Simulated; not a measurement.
# KNbO2: the cost of one run

Method: DFT PBE, scalar-relativistic, plane waves, PAW.

1 further run of the same task is left out (set aside as unsound or not needed).

## Step 1: The system as given

It takes space group P-4m2 (No. 115, tetragonal). The conventional cell has a = 3.843 Å, b = 3.843 Å, c = 5.398 Å, α = 90.00°, β = 90.00°, γ = 90.00°. K (site symmetry -4m2) has 4 O at 2.25 Å as nearest neighbours. Nb (site symmetry -4m2) has 4 O at 2.46 Å as nearest neighbours. O (site symmetry 2mm) has 2 K at 2.25 Å and 2 Nb at 2.46 Å as nearest neighbours.

Coordinates:

```cif
data_structure
_symmetry_space_group_name_H-M 'P 1'
_symmetry_Int_Tables_number 1
_cell_length_a 3.8435
_cell_length_b 3.8435
_cell_length_c 5.3979
_cell_angle_alpha 90.000
_cell_angle_beta 90.000
_cell_angle_gamma 90.000
_cell_volume 79.74
loop_
_atom_site_label
_atom_site_type_symbol
_atom_site_fract_x
_atom_site_fract_y
_atom_site_fract_z
_atom_site_occupancy
K1 K 0.00000 0.00000 0.00000 1
Nb1 Nb 0.50000 0.50000 0.50000 1
O1 O 0.00000 0.50000 0.21682 1
O2 O 0.50000 0.00000 0.78318 1
```

A structure generator made this guess: species swapped into a database cell of InCuTe2 (P-4m2, No. 115), with Nb on the In sites, K on the Cu sites and O on the Te sites. The dimensions are guesses.

## Step 2: A first look at the guess

File input.yaml:

```yaml
crystal:
  lattice:
    - [3.84346846, 0.0, 0.0]
    - [0.0, 3.84346846, 0.0]
    - [0.0, 0.0, 5.39785393]
  atoms:
    - { symbol: K, position: [0.0, 0.0, 0.0] }
    - { symbol: Nb, position: [0.5, 0.5, 0.5] }
    - { symbol: O, position: [0.0, 0.5, 0.21681795] }
    - { symbol: O, position: [0.5, 0.0, 0.78318205] }
basis:
  ecutwfc: 420
kpoints:
  mp_grid: { grid: [4, 4, 4] }
hamiltonian:
  xc: pbe
scf:
  occupations: { method: gaussian, width: 0.1 }
  lower_state_search: "off"
output:
  forces: true
  stress: true
  eigenvalues: true
```

Started as:

```bash
$ dft run input.yaml --threads 1 --pin off --max-ram 2560MiB --backend cpu --events-out ev --progress --plain --runs-dir out
```

Q: Estimate wall time and peak memory on 1 thread of Intel Xeon 6975P-C (Granite Rapids), shared host.

About 1.4 s, with a peak of 0.39 GiB.
